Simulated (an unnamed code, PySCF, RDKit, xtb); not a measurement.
**CH2AlClF−: a search for the lowest isomer**

Given the formula CH2AlClF− (charge -1) and nothing else, which arrangement of the atoms is the most stable in the gas at 298.15 K, and what are its properties?

The funnel: GFN2-xTB relaxations, single points with a density functional, relaxations at PBE0-D3(BJ)/def2-SVPD, harmonic vibrations, and a last energy at a higher level. All values are calculated.

6 further runs of the same task are left out: 6 set aside as unsound or not needed.

### 1 Candidates

All bonding patterns within simple valence rules are listed by program: one Lewis structure each, at most two rings and one unusual centre or charged pair. O–O, O–halogen and N–halogen bonds and N–N–N chains are not drawn. That gives 10 candidates.

```
label                SMILES     spin
 c052       [F][AlH2-][C]Cl  triplet
 c058       F[C-]([AlH2])Cl  singlet
 c103       [F][AlH][CH-]Cl  singlet
 c440  [CH][Al@H-]([F])[Cl]  singlet
 c470       F[C][AlH2-][Cl]  singlet
 c610  [CH][Al@H-]([F])[Cl]  triplet
 c675       F[C][AlH2-][Cl]  triplet
 c678       [F][AlH2-][C]Cl  singlet
 c839       F[CH-][AlH][Cl]  singlet
 c860   [CH2-][Al]([F])[Cl]  singlet
```

Candidates are built by distance geometry, with a force field where one applies, in up to four conformers (letters a to d). 10 starts with atoms placed at random are added, to find patterns that the rules miss.

### 2 Search with GFN2-xTB

All 25 starts are relaxed the same way. One of them, c678a (enumerated, embedded by distance geometry and UFF), in full:

File start.xyz:

```xyz
6
c678a
C     -0.297938    -0.887457    -0.693215
Al    -0.973560     0.905634    -0.490128
Cl     1.422756    -0.876344    -1.210549
F     -1.062195     1.724567    -2.072910
H     -0.011406     1.710204     0.495532
H     -2.456492     0.810253     0.160405
```

Command:

```
$ xtb start.xyz --gfn 2 --opt --chrg -1
```

What it wrote (excerpt; [...] marks lines left out):

```text
* xtb version 6.7.1
[...]
          :  # basis functions                  30          :
[...]
          :  # electrons                        24          :
[...]
          :  Hamiltonian                  GFN2-xTB          :
[...]
          :  net charge                         -1          :
          :  unpaired electrons                  0          :
[...]
   *** convergence criteria satisfied after 18 iterations ***
[...]
   *** GEOMETRY OPTIMIZATION CONVERGED AFTER 25 ITERATIONS ***
[...]
   *** convergence criteria satisfied after 3 iterations ***
[...]
         ::                     SUMMARY                     ::
         :::::::::::::::::::::::::::::::::::::::::::::::::::::
         :: total energy             -13.715929678112 Eh    ::
         :: gradient norm              0.000724007681 Eh/a0 ::
         :: HOMO-LUMO gap              0.014496085092 eV    ::
         ::.................................................::
         :: SCC energy               -13.752806111752 Eh    ::
         :: -> isotropic ES            0.146549543653 Eh    ::
         :: -> anisotropic ES          0.003383892057 Eh    ::
         :: -> anisotropic XC         -0.002387003188 Eh    ::
         :: -> dispersion             -0.004451690742 Eh    ::
         :: repulsion energy           0.036876433640 Eh    ::
         :: add. restraining           0.000000000000 Eh    ::
         :: total charge              -1.000000000000 e     ::
         :::::::::::::::::::::::::::::::::::::::::::::::::::::
[...]
        12        1.1393           -0.1436401              -3.9086 (HOMO)
        13        0.8607           -0.1431074              -3.8941 (LUMO)
[...]
     #   Z          covCN         q      C6AA      α(0)
     1   6 C        1.730    -0.164    36.069     9.718
     2  13 Al       3.257     0.268    95.642    19.928
     3  17 Cl       0.905    -0.195   105.277    15.697
     4   9 F        0.672    -0.365    13.113     4.275
     5   1 H        0.868    -0.271    18.219     6.685
     6   1 H        0.868    -0.271    18.243     6.689
[...]
     #   Z sym  total        # sym  WBO       # sym  WBO       # sym  WBO
 ---------------------------------------------------------------------------
     1   6 C    1.956 --     3 Cl   1.076     2 Al   0.834
     2  13 Al   3.609 --     4 F    1.091     1 C    0.834     6 H    0.832
                             5 H    0.832
     3  17 Cl   1.105 --     1 C    1.076
     4   9 F    1.130 --     2 Al   1.091
     5   1 H    0.909 --     2 Al   0.832
     6   1 H    0.909 --     2 Al   0.832
 ---------------------------------------------------------------------------
[...]
molecular dipole:
                 x           y           z       tot (Debye)
 q only:        1.245      -1.332       1.354
   full:        1.230      -1.347       1.591       6.151
molecular quadrupole (traceless):
[...]
          | TOTAL ENERGY              -13.715929678112 Eh   |
          | GRADIENT NORM               0.000724007681 Eh/α |
          | HOMO-LUMO GAP               0.014496085092 eV   |
           -------------------------------------------------
[...]
```

### 3 Distinct minima at GFN2-xTB

25 of the 25 relaxations converged; 10 ended on a minimum already found. 15 distinct structures remain:

```
label             start          SMILES after     spin  energy (kcal/mol)           note
 c577  random and drawn   [CH2-][Al]([F])[Cl]  singlet                0.0               
 c466            random       [F][AlH][CH-]Cl  singlet               29.9               
c103a             drawn       [F][AlH][CH-]Cl  singlet               29.9               
c440a             drawn  [CH][Al@H-]([F])[Cl]  singlet               39.9               
 c507            random  [CH][Al@H-]([F])[Cl]  singlet               40.6               
c610a             drawn  [CH][Al@H-]([F])[Cl]  triplet               42.3               
 c057            random   [CH2][Al][F].[Cl] ‡  singlet               44.9  loosely bound
c839a  drawn and random       F[CH-][AlH][Cl]  singlet               47.9               
c678a             drawn       [F][AlH2-][C]Cl  singlet               59.4               
c052b             drawn       [F][AlH2-][C]Cl  triplet               61.1               
 c813            random    [F][CH2][Al][Cl] ‡  singlet               65.6               
c470a  drawn and random       F[C][AlH2-][Cl]  singlet               76.2               
c675a             drawn       F[C][AlH2-][Cl]  triplet               78.0               
c058b             drawn       F[C][AlH2-][Cl]  singlet               78.1  bonds changed
c058a             drawn       F[C][AlH2-][Cl]  singlet               78.1  bonds changed
```

‡ marks the bonded skeleton alone, with all bonds drawn single: no Lewis structure was assigned that passes a check against the bond lengths.

GFN2-xTB has no spin polarisation, so it can't rank spin states and is rough for open shells.

### 4 Single points on the low minima

A choice of the minima (the low ones first, few conformers of a pattern, up to a cap) and the lowest that fell apart get a single point at r2SCAN-D4/def2-SVPD on the tight-binding geometry, and one at HF/STO-3G for comparison. The lowest singlets are also tried as triplets at the same geometry (label ending in t). The first, c577:

File input.yaml:

```yaml
basis:
  gaussian:
    orbitals: def2-SVPD
crystal:
  periodic: [false, false, false]
  atoms:
    - {symbol: C, position_ang: [-0.889925, 0.573944, 1.243740]}
    - {symbol: Al, position_ang: [-0.719172, -0.620348, -0.226269]}
    - {symbol: Cl, position_ang: [-1.946865, -2.370078, -0.598323]}
    - {symbol: F, position_ang: [0.274075, -0.692741, -1.632997]}
    - {symbol: H, position_ang: [0.137204, 0.969650, 1.389955]}
    - {symbol: H, position_ang: [-1.058776, -0.109426, 2.102714]}
total_charge: -1
hamiltonian:
  xc: r2scan
  dispersion: d4
scf:
  lower_state_search: "off"
output: {orbitals: {seedname: orbitals}}
```

Command:

```
$ dft run input.yaml --threads 2 --pin off --max-ram 4350MiB --events-out events.jsonl --progress --plain --runs-dir runs
```

What it wrote (excerpt; [...] marks lines left out):

```text
Warning: RAYON_NUM_THREADS=2 ignored (pool sized by the plan → 2); use --threads N
Functional definition: r2SCAN
  name "r2SCAN"
[...]
987 factors; their error is unknown
[...]
mean field -22898.39707008 eV, -841.5005712343 hartree, gradient 4.7e-6 eV, S^2 0.000000; 0 other end points of the search recorded, 0 dependent functions left out
reference -22898.39708407 eV, -841.5005717484 hartree; 24, 24 occupied and 86, 86 virtual orbitals, 987 factors
Total energy: -22898.42795652 eV, -841.5017062903 hartree
Checks for a lower state left out: stability, starts, cluster_reference, orbital_swaps, neighbouring_geometries, increment
```

Wall time 2 s (2 threads of Intel Xeon Platinum 8259CL at 2.50GHz (Skylake/Cascade Lake), shared host).

Relative energies in kcal/mol, each column from its lowest structure that stays in one piece:

```
 label                SMILES     spin  GFN2-xTB  HF/STO-3G  r2SCAN-D4/def2-SVPD
  c577   [CH2-][Al]([F])[Cl]  singlet       0.0       32.4                  0.0
 c610a  [CH][Al@H-]([F])[Cl]  triplet      42.3        0.0                 31.9
 c577t   [CH2-][Al]([F])[Cl]  triplet         –          –                 55.2
 c103a       [F][AlH][CH-]Cl  singlet      29.9       89.0                 60.8
  c466       [F][AlH][CH-]Cl  singlet      29.9       89.4                 61.0
 c440a  [CH][Al@H-]([F])[Cl]  singlet      39.9       59.0                 65.7
 c052b       [F][AlH2-][C]Cl  triplet      61.1       68.4                 78.8
c103at       [F][AlH][CH-]Cl  triplet         –          –                110.7
```

### 5 Patterns that tight binding lost

Some ordinary bonding patterns rearranged or fell apart under GFN2-xTB. Their starts are relaxed at r2SCAN-D4/def2-SVPD instead (label ending in r). The first, c058ar:

File input.yaml:

```yaml
crystal:
  periodic: [false, false, false]
  atoms:
    - {symbol: C, position_ang: [-1.466748, 0.170454, 1.445635]}
    - {symbol: Al, position_ang: [-2.488481, 1.207174, 0.155137]}
    - {symbol: Cl, position_ang: [-1.699699, -1.570456, 1.139444]}
    - {symbol: F, position_ang: [-1.818406, 0.443707, 2.728327]}
    - {symbol: H, position_ang: [-3.431135, 0.522363, -0.942155]}
    - {symbol: H, position_ang: [-2.450236, 2.798568, 0.228832]}
basis:
  gaussian:
    orbitals: def2-SVPD
total_charge: -1
magnetization:
  spin_polarized: false
hamiltonian:
  xc: {name: r2SCAN}
  dispersion: d4
scf:
  lower_state_search: off
relax:
  f_tol: 0.01
output:
  orbitals: {seedname: orbitals}
```

Command:

```
$ dft run input.yaml --threads 2 --pin off --max-ram 4350MiB --events-out events.jsonl --progress --plain --runs-dir runs
```

What it wrote (excerpt; [...] marks lines left out):

```text
Warning: RAYON_NUM_THREADS=2 ignored (pool sized by the plan → 2); use --threads N
[...]
[... 2 set-up lines as earlier in the session ...]
[...]
987 factors; their error is unknown
[...]
mean field -22892.96463203 eV, -841.3009328185 hartree, gradient 7.1e-6 eV, S^2 0.000000; 0 other end points of the search recorded, 0 dependent functions left out
[...]
reference -22892.96465101 eV, -841.3009335160 hartree; 24, 24 occupied and 86, 86 virtual orbitals, 987 factors
relax step   1: F+E_penalty+E_count = -22892.99752027 eV  Δ(F+E_penalty+E_count) = +0.000e0 eV  max|allowed force component| = 2.380e0 eV/Å  Δτ_max = 0.0000 Å  (17 SCF iters, accepted)
[...]
relax step   3: F+E_penalty+E_count = -22893.67184000 eV  Δ(F+E_penalty+E_count) = -1.573e-1 eV  max|allowed force component| = 1.818e0 eV/Å  Δτ_max = 0.1948 Å  (25 SCF iters, accepted)
[...]
relax step  10: F+E_penalty+E_count = -22893.83489364 eV  Δ(F+E_penalty+E_count) = -1.173e-5 eV  max|allowed force component| = 3.176e-3 eV/Å  Δτ_max = 0.0010 Å  (14 SCF iters, accepted)
Total energy: -22893.83490941 eV, -841.3329149222 hartree
Atom 0 at    -1.880198     0.116918     1.452624 Å, force     0.001610    -0.002242     0.003176 eV/Å
Atom 1 at    -2.582785     1.226758     0.134429 Å, force    -0.001287     0.001009    -0.002755 eV/Å
Atom 2 at    -1.775591    -1.690920     1.365244 Å, force    -0.000526     0.001944    -0.000714 eV/Å
Atom 3 at    -1.339975     0.484766     2.677076 Å, force    -0.000468    -0.000058    -0.001144 eV/Å
Atom 4 at    -3.168468     0.609830    -1.230614 Å, force     0.000561     0.000016     0.001168 eV/Å
Atom 5 at    -2.607688     2.824458     0.356462 Å, force     0.000111    -0.000668     0.000270 eV/Å
Dipole moment:     0.163685    -0.389469     0.284517 e Å
Checks for a lower state left out: stability, starts, cluster_reference, orbital_swaps, neighbouring_geometries, increment
```

Wall time 28 s (2 threads of Intel Xeon Platinum 8259CL at 2.50GHz (Skylake/Cascade Lake), shared host).

Energies at r2SCAN-D4/def2-SVPD after that relaxation, from the lowest structure of the screen (which was not relaxed at this level):

```
 label           SMILES     spin  energy (kcal/mol)
c058ar  F[C-]([AlH2])Cl  singlet              105.9
```

### 6 Refinement at PBE0-D3(BJ)/def2-SVPD

3 candidates are relaxed at PBE0-D3(BJ)/def2-SVPD (chosen among the lowest in one piece, with other spins of them). The first, c577:

File input.yaml:

```yaml
crystal:
  periodic: [false, false, false]
  atoms:
    - symbol: C
      position_ang: [-0.889925, 0.573944, 1.243740]
    - symbol: Al
      position_ang: [-0.719172, -0.620348, -0.226269]
    - symbol: Cl
      position_ang: [-1.946865, -2.370078, -0.598323]
    - symbol: F
      position_ang: [0.274075, -0.692741, -1.632997]
    - symbol: H
      position_ang: [0.137204, 0.969650, 1.389955]
    - symbol: H
      position_ang: [-1.058776, -0.109426, 2.102714]
basis:
  gaussian: {orbitals: def2-SVPD}
total_charge: -1
hamiltonian: {xc: {name: PBE0}, dispersion: d3bj}
scf: {lower_state_search: "off"}
relax: {f_tol: 0.003}
```

Command:

```
$ dft run input.yaml --threads 2 --pin off --max-ram 4350MiB --events-out events.jsonl --progress --plain --runs-dir runs
```

What it wrote (excerpt; [...] marks lines left out):

```text
Warning: RAYON_NUM_THREADS=2 ignored (pool sized by the plan → 2); use --threads N
[...]
Functional definition: PBE0
  name "PBE0"
[...]
1104 factors; integrals over basis functions are off by at most 4.1e-4 eV
[...]
mean field -22890.47654578 eV, -841.2094973350 hartree, gradient 4.3e-6 eV, S^2 0.000000; 0 other end points of the search recorded, 0 dependent functions left out
[...]
reference -22890.47657849 eV, -841.2094985374 hartree; 24, 24 occupied and 86, 86 virtual orbitals, 1104 factors
relax step   1: F+E_penalty+E_count = -22890.57183165 eV  Δ(F+E_penalty+E_count) = +0.000e0 eV  max|allowed force component| = 9.011e-1 eV/Å  Δτ_max = 0.0000 Å  (15 SCF iters, accepted)
[...]
relax step   3: F+E_penalty+E_count = -22890.78410697 eV  Δ(F+E_penalty+E_count) = -8.052e-2 eV  max|allowed force component| = 7.188e-1 eV/Å  Δτ_max = 0.0628 Å  (20 SCF iters, accepted)
[...]
relax step  11: F+E_penalty+E_count = -22890.91175738 eV  Δ(F+E_penalty+E_count) = -1.540e-6 eV  max|allowed force component| = 8.891e-4 eV/Å  Δτ_max = 0.0005 Å  (13 SCF iters, accepted)
Total energy: -22890.91179045 eV, -841.2254922816 hartree
Atom 0 at    -0.599602     0.274092     1.272618 Å, force    -0.000383    -0.000573    -0.000288 eV/Å
Atom 1 at    -0.676690    -0.722269    -0.241894 Å, force     0.000880     0.000606    -0.000632 eV/Å
Atom 2 at    -2.013732    -2.428072    -0.613235 Å, force    -0.000555    -0.000542     0.000121 eV/Å
Atom 3 at     0.242307    -0.570350    -1.683499 Å, force    -0.000425    -0.000073     0.000681 eV/Å
Atom 4 at     0.088653     1.117697     1.406442 Å, force     0.000560     0.000889     0.000453 eV/Å
Atom 5 at    -1.244395     0.079903     2.138387 Å, force    -0.000077    -0.000307    -0.000336 eV/Å
Dipole moment:    -0.148894    -0.392645    -0.378357 e Å
Checks for a lower state left out: stability, starts, cluster_reference, orbital_swaps, neighbouring_geometries, increment
```

Wall time 36 s (2 threads of Intel Xeon Platinum 8259CL at 2.50GHz (Skylake/Cascade Lake), shared host).

Energy change by step (eV): 0.0000, -0.1318, -0.2123, -0.2962, -0.3310, -0.3209, -0.3397, -0.3399, -0.3399, -0.3399, -0.3399.

After the run. Bond lengths: C1–Al2 1.815 Å, Al2–Cl3 2.199 Å, Al2–F4 1.716 Å, C1–H5 1.097 Å, C1–H6 1.097 Å. Angles: C1–Al2–Cl3 126.4°, C1–Al2–F4 129.0°, Cl3–Al2–F4 104.6°, Al2–C1–H5 123.4°, Al2–C1–H6 122.5°, H5–C1–H6 114.1°.

### 7 The relaxed candidates

```
label     spin  r2SCAN-D4/def2-SVPD (kcal/mol)  PBE0-D3(BJ)/def2-SVPD, relaxed (kcal/mol)     time
 c577  singlet                             0.0                                        0.0     36 s
c577t  triplet                            55.2                                       24.2  2.6 min
c610a  triplet                            31.9                                       38.2     50 s
```

c577: Bond lengths: C1–Al2 1.815 Å, Al2–Cl3 2.199 Å, Al2–F4 1.716 Å, C1–H5 1.097 Å, C1–H6 1.097 Å. Angles: C1–Al2–Cl3 126.4°, C1–Al2–F4 129.0°, Cl3–Al2–F4 104.6°, Al2–C1–H5 123.4°, Al2–C1–H6 122.5°, H5–C1–H6 114.1°.

c577t: Bond lengths: C1–Al2 1.981 Å, Al2–Cl3 2.259 Å, Al2–F4 1.735 Å, C1–H5 1.100 Å, C1–H6 1.103 Å. Angles: C1–Al2–Cl3 107.3°, C1–Al2–F4 110.3°, Cl3–Al2–F4 105.3°, Al2–C1–H5 125.2°, Al2–C1–H6 123.3°, H5–C1–H6 111.5°.

c610a: Bond lengths: C1–Al2 1.949 Å, Al2–Cl3 2.239 Å, Al2–F4 1.728 Å, C1–H5 1.096 Å, Al2–H6 1.612 Å. Angles: C1–Al2–Cl3 107.9°, C1–Al2–F4 110.3°, Cl3–Al2–F4 106.7°, C1–Al2–H6 113.7°, Cl3–Al2–H6 108.0°, F4–Al2–H6 110.0°, Al2–C1–H5 169.8°.

### 8 Vibrations and thermal terms

The lowest few in one piece go on as finalists. Harmonic vibrations at PBE0-D3(BJ)/def2-SVPD test each finalist and give the zero-point energy and the thermal terms. The first, c577:

File input.yaml:

```yaml
crystal:
  periodic: [false, false, false]
  atoms:
    - {symbol: C, position_ang: [-0.599602, 0.274092, 1.272618]}
    - {symbol: Al, position_ang: [-0.676690, -0.722269, -0.241894]}
    - {symbol: Cl, position_ang: [-2.013732, -2.428072, -0.613235]}
    - {symbol: F, position_ang: [0.242307, -0.570350, -1.683499]}
    - {symbol: H, position_ang: [0.088653, 1.117697, 1.406442]}
    - {symbol: H, position_ang: [-1.244395, 0.079903, 2.138387]}
basis:
  gaussian:
    orbitals: def2-SVPD
total_charge: -1
hamiltonian:
  xc: pbe0
  dispersion: d3bj
scf:
  lower_state_search: "off"
phonons: {}
```

Command:

```
$ dft run input.yaml --threads 2 --pin off --max-ram 4350MiB --events-out events.jsonl --progress --plain --runs-dir runs
```

What it wrote (excerpt; [...] marks lines left out):

```text
Warning: RAYON_NUM_THREADS=2 ignored (pool sized by the plan → 2); use --threads N
[... 2 set-up lines as earlier in the session ...]
[...]
1104 factors; integrals over basis functions are off by at most 4.2e-4 eV
[...]
mean field -22890.81745365 eV, -841.2220254681 hartree, gradient 2.7e-6 eV, S^2 0.000000; 0 other end points of the search recorded, 0 dependent functions left out
[...]
reference -22890.81748681 eV, -841.2220266868 hartree; 24, 24 occupied and 86, 86 virtual orbitals, 1104 factors
[...]
1104 factors; integrals over basis functions are off by at most 4.2e-4 eV
mean field -22890.81737412 eV, -841.2220225455 hartree, gradient 2.3e-6 eV, S^2 0.000000; 0 other end points of the search recorded, 0 dependent functions left out
[...]
reference -22890.81740728 eV, -841.2220237642 hartree; 24, 24 occupied and 86, 86 virtual orbitals, 1104 factors
[...]
reference -22890.81741034 eV, -841.2220238766 hartree; 24, 24 occupied and 86, 86 virtual orbitals, 1104 factors
Total energy: -22890.91178199 eV, -841.2254919709 hartree
Atom 0 at    -0.599602     0.274092     1.272618 Å, force    -0.000371    -0.000490    -0.000163 eV/Å
Atom 1 at    -0.676690    -0.722269    -0.241894 Å, force     0.000820     0.000483    -0.000751 eV/Å
Atom 2 at    -2.013732    -2.428072    -0.613235 Å, force    -0.000540    -0.000524     0.000132 eV/Å
Atom 3 at     0.242307    -0.570350    -1.683499 Å, force    -0.000398    -0.000050     0.000678 eV/Å
Atom 4 at     0.088653     1.117697     1.406442 Å, force     0.000558     0.000882     0.000445 eV/Å
Atom 5 at    -1.244395     0.079903     2.138387 Å, force    -0.000069    -0.000302    -0.000342 eV/Å
Dipole moment:    -0.148893    -0.392645    -0.378359 e Å
Vibrations: 164.02 186.25 207.42 407.43 410.34 458.13 586.23 698.67 892.62 1301.39 3105.81 3198.33 cm⁻¹, zero-point energy 0.720140 eV
Checks for a lower state left out: stability, starts, cluster_reference, orbital_swaps, neighbouring_geometries, increment
```

Run time: 83 s. Hardware: 2 threads of Intel Xeon Platinum 8259CL at 2.50GHz (Skylake/Cascade Lake), shared host.

### 9 Zero-point energy and free-energy terms

At 298.15 K and 1 atm, ideal gas, rigid rotor and harmonic oscillator:

```
label                SMILES     spin  point group  lowest mode (cm⁻¹)  zero-point (kcal/mol)  G − E (kcal/mol)
 c577   [CH2-][Al]([F])[Cl]  singlet           Cs                 164                   16.6              -2.0
c577t   [CH2-][Al]([F])[Cl]  triplet           C1                 124                   15.8              -4.3
c610a  [CH][Al@H-]([F])[Cl]  triplet           C1                 145                   13.0              -7.1
```

Chiral structures get −RT ln 2 for their mirror image.

### 10 The final energy

Each finalist gets a single point at CCSD(T)/def2-SVPD + MP2/def2-TZVPPD - MP2/def2-SVPD.

c577, CCSD(T)/def2-SVPD:

input.yaml, as its differences from that of step 8:

```diff
@@ -13,7 +13,6 @@
 total_charge: -1
-hamiltonian:
-  xc: pbe0
-  dispersion: d3bj
-scf:
-  lower_state_search: "off"
-phonons: {}
+magnetization:
+  spin_polarized: false
+correlation:
+  method: ccsd_t
+  frozen_orbitals: {H: 0, C: 1, Al: 5, F: 1, Cl: 5}
```

Command:

```
$ dft run input.yaml --threads 2 --pin off --max-ram 4350MiB --events-out events.jsonl --progress --plain --runs-dir runs
```

What it wrote (excerpt; [...] marks lines left out):

```text
Warning: RAYON_NUM_THREADS=2 ignored (pool sized by the plan → 2); use --threads N
Functional definition: HF
  name "HF"
[...]
1038 factors; integrals over basis functions are off by at most 1.2e-3 eV
[...]
mean field -22849.75688895 eV, -839.7130775475 hartree, gradient 3.7e-6 eV, S^2 0.000000; 0 other end points of the search recorded, 0 dependent functions left out
12 core orbitals not correlated: weight in the atoms' cores, before any rotation towards them, 1.000 or more for the frozen orbitals, at most 0.000 for the correlated occupied ones
reference -22849.75688895 eV, -839.7130775475 hartree; 12, 12 occupied and 86, 86 virtual orbitals, 1038 factors
second order -15.48692641 eV of doubles, -0.00000000 eV of singles
cycle   1  -15.80544859 eV  change   -3.2e-1 eV  update   9.7e-2
[...]
cycle  10  -16.24017076 eV  change    3.9e-6 eV  update   1.3e-5
perturbative correction -0.49298088 eV, -0.0181167133 hartree
Total energy: -22866.49004060 eV, -840.3280095283 hartree
```

It took 11 s on 2 threads of Intel Xeon Platinum 8259CL at 2.50GHz (Skylake/Cascade Lake), shared host.

(Part 1 of 2 ends here.)
